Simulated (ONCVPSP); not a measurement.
# An ONCV potential for zinc, from input to tests

Aim: build the potential from the settings below, then test how well it stands in for the atom: other configurations, scattering, ghost states and the plane-wave cutoff that it needs.

The numbers are computed with ONCVPSP 4.0.1.1 (patched build) (PBE, scalar-relativistic, spin-unpolarised reference atom).

## (1) The atom and the settings

The settings as typed:

```json
{
 "element": "zinc (Zn, Z = 30)",
 "type": "optimised norm-conserving Vanderbilt (ONCV)",
 "frozen core": "[Ne]",
 "valence charge": "20",
 "reference configuration": "3s2 3p6 3d10 4s2",
 "partial waves": "3s+4s: rc 0.90 bohr, ncon 5, nbas 8, qcut 15.2 1/bohr, 2 projectors; 3p: rc 0.75 bohr, ncon 4, nbas 8, qcut 10.7 1/bohr, 2 projectors, debl 2.9 Ha; 3d: rc 1.10 bohr, ncon 4, nbas 9, qcut 13.8 1/bohr, 2 projectors, debl 1.2 Ha",
 "local potential": "polynomial inside 0.60 bohr (lpopt 5, dvloc0 0 Ha)",
 "core correction": "Teter function, fcfact 1.75, rcfact 1.65"
}
```

## (2) Generating the potential

File Zn.dat:

```
# ATOM AND REFERENCE CONFIGURATION
# atsym  z   nc   nv     iexc    psfile
  Zn 30.00    3    4        4      upf
#
#   n    l    f
    1    0    2.00
    2    0    2.00
    2    1    6.00
    3    0    2.00
    3    1    6.00
    3    2   10.00
    4    0    2.00
#
# PSEUDOPOTENTIAL AND OPTIMIZATION
# lmax
    2
#
#   l,   rc,      ep,       ncon, nbas, qcut
    0    0.90    0.00    5    8   15.20
    1    0.75    0.00    4    8   10.70
    2    1.10    0.00    4    9   13.80
#
# LOCAL POTENTIAL
# lloc, lpopt,  rc(5),   dvloc0
    4    5    0.60    0.00
#
# VANDERBILT-KLEINMAN-BYLANDER PROJECTORs
# l, nproj, debl
    0    2    3.00
    1    2    2.90
    2    2    1.20
#
# MODEL CORE CHARGE
# icmod, fcfact, rcfact
    3    1.75    1.65
#
# LOG DERIVATIVE ANALYSIS
# epsh1, epsh2, depsh
   -6.00    5.00    0.04
#
# OUTPUT GRID
# rlmax, drl
    6.00    0.01
#
# TEST CONFIGURATIONS
# ncnf
    4
# nvcnf
#   n    l    f
    4
    3    0    2.00
    3    1    6.00
    3    2   10.00
    4    0    1.00
#
    4
    3    0    2.00
    3    1    6.00
    3    2   10.00
    4    0    0.00
#
    4
    3    0    2.00
    3    1    6.00
    3    2    9.00
    4    0    0.00
#
    4
    3    0    2.00
    3    1    6.00
    3    2    8.00
    4    0    0.00
#
```

On the command line:

```console
$ oncvpsp.x < Zn.dat > Zn.out
```

Output in Zn.out (without the consistency checks and plot data):

```text
ONCVPSP  (Optimized Norm-Conservinng Vanderbilt PSeudopotential)
scalar-relativistic version 4.0.1.1, modified

#   n    l    f        energy (Ha)
    1    0    2.00    -3.5006446E+02
    2    0    2.00    -4.2567923E+01
    2    1    6.00    -3.6897366E+01
    3    0    2.00    -4.7492011E+00
    3    1    6.00    -3.0649849E+00
    3    2   10.00    -3.7265387E-01
    4    0    2.00    -2.1971926E-01

Reference configufation results
  iterations    29
  all-electron total energy (Ha)   -1.79601874D+03

Begin loop to  construct optimized pseudo wave functions
and semi-local pseudopoentials for all angular momenta

Calculating optimized projector #   1

 for l=   0

    Fraction of norm inside rc  0.821820
    Optimizing pswf for qcut=  15.18 a_B^-1,  ecut= 115.21 Ha
    Residual kinetic energy error=  9.67D-06 Ha

    Energy error per electron        Cutoff
         Ha          eV             Ha
         0.01000     0.27211       71.74
         0.00100     0.02721       88.79
         0.00010     0.00272      101.88
         0.00001     0.00027      116.55

Calculating optimized projector #   2

 for l=   0

    Fraction of norm inside rc  0.025310
    Optimizing pswf for qcut=  15.18 a_B^-1,  ecut= 115.21 Ha
    Residual kinetic energy error=  9.65D-07 Ha

    Energy error per electron        Cutoff
         Ha          eV             Ha
         0.01000     0.27211       48.63
         0.00100     0.02721       71.47
         0.00010     0.00272       89.30
         0.00001     0.00027      103.01

WARNING wellstate: negative energy specified for n= 4 l=  1
WARNING scattering state with energy  0.25000000
WARNING will be used for the first projector

   Wellstate for l =  1  n =  4
     eigenvalue =   0.2500
     asymptotic potential =   0.7500
     half-point radius =  3.2013

Calculating optimized projector #   1

 for l=   1

    Fraction of norm inside rc  0.611944
    Optimizing pswf for qcut=  10.72 a_B^-1,  ecut=  57.46 Ha
    Residual kinetic energy error=  7.07D-04 Ha

    Energy error per electron        Cutoff
         Ha          eV             Ha
         0.01000     0.27211       37.31
         0.00100     0.02721       48.39
         0.00010     0.00272      313.93
         0.00001     0.00027      377.02

Calculating optimized projector #   2

 for l=   1

    Fraction of norm inside rc  0.033316
    Optimizing pswf for qcut=  10.72 a_B^-1,  ecut=  57.46 Ha
    Residual kinetic energy error=  5.94D-05 Ha

    Energy error per electron        Cutoff
         Ha          eV             Ha
         0.01000     0.27211       27.99
         0.00100     0.02721       38.39
         0.00010     0.00272       48.50
         0.00001     0.00027      177.16

   Wellstate for l =  2  n =  4
     eigenvalue =   0.8273
     asymptotic potential =   1.3273
     half-point radius =  3.3300

Calculating optimized projector #   1

 for l=   2

    Fraction of norm inside rc  0.732382
    Optimizing pswf for qcut=  13.79 a_B^-1,  ecut=  95.05 Ha
    Residual kinetic energy error=  1.24D-05 Ha

    Energy error per electron        Cutoff
         Ha          eV             Ha
         0.01000     0.27211       66.94
         0.00100     0.02721       78.30
         0.00010     0.00272       86.88
         0.00001     0.00027       98.19

Calculating optimized projector #   2

 for l=   2

    Fraction of norm inside rc  0.077525
    Optimizing pswf for qcut=  13.79 a_B^-1,  ecut=  95.05 Ha
    Residual kinetic energy error=  4.57D-06 Ha

    Energy error per electron        Cutoff
         Ha          eV             Ha
         0.01000     0.27211       58.62
         0.00100     0.02721       72.89
         0.00010     0.00272       83.77
         0.00001     0.00027       92.81

Construct Vanderbilt / Kleinmman-Bylander projectors

B matrix Hermiticity error, ll=   0
   1   2    5.8786E-04

  Orthonormal projector coefficients  3.9426E+01  3.2922E+00

B matrix Hermiticity error, ll=   1
   1   2    4.6235E-04

  Orthonormal projector coefficients  1.7683E+01  4.0723E+00

B matrix Hermiticity error, ll=   2
   1   2    1.5432E-04

  Orthonormal projector coefficients -7.3873E+00 -4.9160E+00

Model core correction analysis
  based on d2Exc/dn_idn_j

d2excae - all-electron derivatives

   -4.422430D-02   -4.108143D-02   -3.009841D-02   -1.791750D-03
   -4.108160D-02   -3.956075D-02   -2.971718D-02   -2.123797D-03
   -3.009875D-02   -2.971738D-02   -2.747084D-02   -6.134413D-03
   -1.791628D-03   -2.123548D-03   -6.133193D-03   -3.284590D-02

d2excps - pseudofunction derivatives with no core correction

   -4.400847D-02   -4.172283D-02   -3.350358D-02   -1.857643D-03
   -4.172288D-02   -4.047823D-02   -3.238129D-02   -2.233509D-03
   -3.350382D-02   -3.238146D-02   -2.877837D-02   -6.236178D-03
   -1.857519D-03   -2.233264D-03   -6.234960D-03   -3.285175D-02

rms 2nd derivative error    1.598020E-03

rmatch, rhocmatch    0.3424   80.0719

Teter function model core charge with specified parameters

d2excps - pseudofunction derivatives with core correction

   -4.160471D-02   -3.918861D-02   -3.197740D-02   -1.714376D-03
   -3.918871D-02   -3.744852D-02   -3.085462D-02   -2.076911D-03
   -3.197760D-02   -3.085472D-02   -2.779243D-02   -6.145546D-03
   -1.714244D-03   -2.076655D-03   -6.144326D-03   -3.284348D-02

rms 2nd derivative error    1.328949E-03

Pseudoatom total energy -223.871257

Diagnostic tests using Vanderbilt-Kleinman-Bylander pseudopotentials
  1 or more projectors used as specified by nproj input data

   l    rcore       rmatch      e in        delta e   norm test  slope test

   0   0.9023388   0.9297357  -4.7492011  -0.0000178   1.0002517   1.0002752
   0   0.9023388   0.9297357  -0.2197193   0.0000140   1.0001445   1.0001118

   1   0.7541022   0.7769984  -3.0649849  -0.0000906   1.0002428   1.0003298
   1   0.7541022   0.7769984   0.2500000   0.0000426   1.0005597   1.0005597

   2   1.1058621   1.1394384  -0.3726539  -0.0000090   1.0001594   1.0001708
   2   1.1058621   1.1394384   0.8273461  -0.0000068   1.0003265   1.0003265

 Testing for bound ghosts
   n   l    E NL Schr. Eq   E Basis Diag.   E Cutoff

   1   0       -4.749219       -4.749096    322.85
   2   0       -0.219705        0.361812    322.85

   2   1       -3.065075       -3.059477    531.19

   3   2       -0.372663       -0.365114    362.43

 Testing for highly-localized positive-energy ghosts
       l    <radius>/rc     E Basis Diag.   E Cutoff

       0        0.741073       29.755385    322.85  WARNING - GHOST(+)

Test configuration 0

   n   l     f        eae           eps        diff
   1   0  2.0000 -350.06445616
   2   0  2.0000  -42.56792348
   2   1  6.0000  -36.89736575
   3   0  2.0000   -4.74920109   -4.74921885   -1.78D-05
   3   1  6.0000   -3.06498485   -3.06507546   -9.06D-05
   3   2 10.0000   -0.37265387   -0.37266283   -8.96D-06
   4   0  2.0000   -0.21971926   -0.21970531    1.40D-05

    Total energies and differences
      AE_ref= -1.79601874D+03  AE_tst= -1.79601874D+03  dif=  0.00D+00
      PS_ref= -2.23871257D+02  PS_tst= -2.23871257D+02  dif= -3.41D-13
      PSP excitation error=  3.41D-13

Test configuration 1

   n   l     f        eae           eps        diff
   1   0  2.0000 -350.42135238
   2   0  2.0000  -42.91734076
   2   1  6.0000  -37.24740084
   3   0  2.0000   -5.10449800   -5.10427750    2.20D-04
   3   1  6.0000   -3.42081080   -3.42062091    1.90D-04
   3   2 10.0000   -0.72618666   -0.72636893   -1.82D-04
   4   0  1.0000   -0.51441851   -0.51432559    9.29D-05

    Total energies and differences
      AE_ref= -1.79601874D+03  AE_tst= -1.79565534D+03  dif=  3.63D-01
      PS_ref= -2.23871257D+02  PS_tst= -2.23507865D+02  dif=  3.63D-01
      PSP excitation error=  9.31D-06

Test configuration 2

   n   l     f        eae           eps        diff
   1   0  2.0000 -350.83756540
   2   0  2.0000  -43.32207430
   2   1  6.0000  -37.65307431
   3   0  2.0000   -5.51656336   -5.51604506    5.18D-04
   3   1  6.0000   -3.83325218   -3.83270018    5.52D-04
   3   2 10.0000   -1.13393886   -1.13439303   -4.54D-04

    Total energies and differences
      AE_ref= -1.79601874D+03  AE_tst= -1.79497759D+03  dif=  1.04D+00
      PS_ref= -2.23871257D+02  PS_tst= -2.22830209D+02  dif=  1.04D+00
      PSP excitation error=  1.05D-04

Test configuration 3

   n   l     f        eae           eps        diff
   1   0  2.0000 -351.62881192
   2   0  2.0000  -44.13272502
   2   1  6.0000  -38.46184034
   3   0  2.0000   -6.28704514   -6.28746632   -4.21D-04
   3   1  6.0000   -4.59603184   -4.59653670   -5.05D-04
   3   2  9.0000   -1.86385530   -1.86318186    6.73D-04

    Total energies and differences
      AE_ref= -1.79601874D+03  AE_tst= -1.79348800D+03  dif=  2.53D+00
      PS_ref= -2.23871257D+02  PS_tst= -2.21340409D+02  dif=  2.53D+00
      PSP excitation error= -1.07D-04

Test configuration 4

   n   l     f        eae           eps        diff
   1   0  2.0000 -352.54641119
   2   0  2.0000  -45.07578734
   2   1  6.0000  -39.40284490
   3   0  2.0000   -7.15814426   -7.15827497   -1.31D-04
   3   1  6.0000   -5.45753947   -5.45803445   -4.95D-04
   3   2  8.0000   -2.69551654   -2.69033378    5.18D-03

    Total energies and differences
      AE_ref= -1.79601874D+03  AE_tst= -1.79121638D+03  dif=  4.80D+00
      PS_ref= -2.23871257D+02  PS_tst= -2.19071138D+02  dif=  4.80D+00
      PSP excitation error=  2.25D-03
```

Run time: 6 s. Hardware: 1 thread of Neoverse-N1, shared host.

The projector energies used in the p channel were -3.065, 0.250 Ha; the program set a typed value aside.

Partial waves on a coarse radial grid (AE all-electron, PS pseudo):

```tsv
r (bohr)	3d AE	3d PS
0.055	0.0307	0.0046
0.110	0.1500	0.0342
0.165	0.3255	0.1071
0.220	0.5116	0.2297
0.275	0.6788	0.3947
0.330	0.8141	0.5839
0.385	0.9144	0.7732
0.440	0.9818	0.9384
0.495	1.0203	1.0610
0.550	1.0352	1.1321
0.605	1.0322	1.1535
0.660	1.0158	1.1338
0.715	0.9899	1.0866
0.770	0.9577	1.0257
0.825	0.9215	0.9620
0.880	0.8829	0.9026
0.935	0.8432	0.8504
0.990	0.8035	0.8050
1.045	0.7642	0.7642
1.100	0.7258	0.7257
1.155	0.6887	0.6886
1.210	0.6529	0.6528
1.265	0.6188	0.6187
1.320	0.5862	0.5861
1.375	0.5551	0.5551
1.430	0.5257	0.5256
```

Densities times 4π (e/bohr³); a dash where the program caps the true core:

```tsv
r (bohr)	pseudo valence	true core	model core
0.055	2.196	–	136
0.165	20.2	–	106.8
0.275	56.78	262.7	65.04
0.385	89.87	36.85	29.92
0.495	94.06	4.691	9.844
0.605	72.93	0.5772	2.077
0.715	46.09	0.07019	0.2091
0.825	26.63	0.008566	0.001631
0.935	15.35	0.001048	0.002942
1.045	9.16	0.0001301	0.0007239
1.155	5.653	1.629e-05	2.626e-05
1.265	3.611	2.058e-06	0.0001199
1.375	2.399	2.294e-07	8.244e-06
```

## (3) Transferability, from the output's test configurations

Excitation and ionisation energies from 3s2 3p6 3d10 4s2, with the error of the potential.

| valence configuration | charge | ΔE all-electron (eV) | error AE − PS (meV) |
| --- | --- | --- | --- |
| 3s2 3p6 3d10 4s1 | +1 | 9.889 | +0.3 |
| 3s2 3p6 3d10 4s0 | +2 | 28.331 | +2.9 |
| 3s2 3p6 3d9 4s0 | +3 | 68.865 | -2.9 |
| 3s2 3p6 3d8 4s0 | +4 | 130.679 | +61 |

## (4) Does it scatter like the atom?

Taken from the files of the generation run. The phase is arctan(r·R′/R) of the radial function R, unwrapped, with energies in Ha. A pole is an energy at which the radial function vanishes at the test radius. The pseudo phase is shifted by a multiple of π to meet the all-electron one at the reference energy. Levels narrower than the energy grid can be missing from the poles. The last column is the largest difference on the grid between −0.5 and +0.5 Ha.

| channel | radius (bohr) | reference (Ha) | poles AE | poles PS | window around the reference with phases within 0.05 rad (Ha) | largest difference near zero (rad) |
| --- | --- | --- | --- | --- | --- | --- |
| s | 0.91 | -0.22 | -1.68 | -1.68 | the whole range | 0.000 |
| p | 0.76 | -3.06 | 3.99 | 3.99 | the whole range | 0.000 |
| d | 1.12 | -0.37 | 0.94 | 0.94 | the whole range | 0.000 |

Phases (rad) along the scan:

```tsv
E (Ha)	s AE	s PS	d AE	d PS
-5.96	2.288	2.288	1.215	1.215
-5.40	2.074	2.074	1.188	1.188
-4.84	1.927	1.927	1.154	1.154
-4.28	1.822	1.822	1.109	1.109
-3.72	1.744	1.744	1.049	1.048
-3.16	1.684	1.684	0.960	0.960
-2.60	1.635	1.635	0.817	0.817
-2.04	1.594	1.594	0.559	0.559
-1.48	1.559	1.559	0.056	0.056
-0.92	1.527	1.527	-0.646	-0.646
-0.36	1.498	1.498	-1.128	-1.128
0.20	1.470	1.470	-1.382	-1.382
0.76	1.443	1.443	-1.533	-1.533
1.32	1.417	1.417	-1.640	-1.640
1.88	1.389	1.389	-1.730	-1.730
2.44	1.361	1.361	-1.817	-1.817
3.00	1.331	1.330	-1.912	-1.913
3.56	1.297	1.297	-2.031	-2.031
4.12	1.260	1.260	-2.196	-2.197
4.68	1.217	1.217	-2.446	-2.448
```

## (5) Plane-wave cutoff and ghosts

Read off the output, the cutoffs (Ha) at which the residual kinetic energy of the hardest occupied pseudo-wave falls to 1 and 0.1 mHa per electron: 89 Ha and 314 Ha.

The program's own ghost test: no bound ghost flagged; GHOST(+) flagged for s at 809.7 eV.

Cutoff (Ha) at which the first wave of each channel reaches a given error (Ha per electron):

```tsv
error	s	p	d
1.0e-02	71.7	37.3	66.9
3.2e-03	80.8	42.1	73.0
1.0e-03	88.8	48.4	78.3
3.2e-04	95.9	169.8	82.9
1.0e-04	101.9	313.9	86.9
3.2e-05	108.2	351.0	90.8
1.0e-05	116.6	377.0	98.2
```

## (6) Outcome

```
                                                quantity                         value
  cutoffs for 1 and 0.1 mHa per electron, occupied waves              89 Ha and 314 Ha
                                            bound ghosts                    none found
                                          GHOST(+) flags                   s at 810 eV
                            largest test error (AE − PS)  +61 meV, for 3s2 3p6 3d8 4s0
largest phase difference near zero energy, channels read                     0.000 rad
 rms error of d²Exc/dn², without and with the model core             1.60 and 1.33 mHa
                 projector energies reset by the program           p: -3.065, 0.250 Ha
```

What this shows: The worst unpolarised test, 3s2 3p6 3d8 4s0, is off by 61 meV on 130.7 eV; by total energies transferability rates as fair. That test lies far up in energy; among those under 40 eV, nearer to bonding, the largest error is 2.9 meV. By its cutoff, 89 Ha for the looser tolerance, it is very hard. The tighter tolerance needs 314 Ha, and converged work needs a cutoff nearer that. The program's ghost test flags no bound state. Near zero energy the phases of the channels with partial waves agree within 0.001 rad. The program also flags highly localised states, GHOST(+) (s). These are tests on the free atom; a crystal test is still owed.
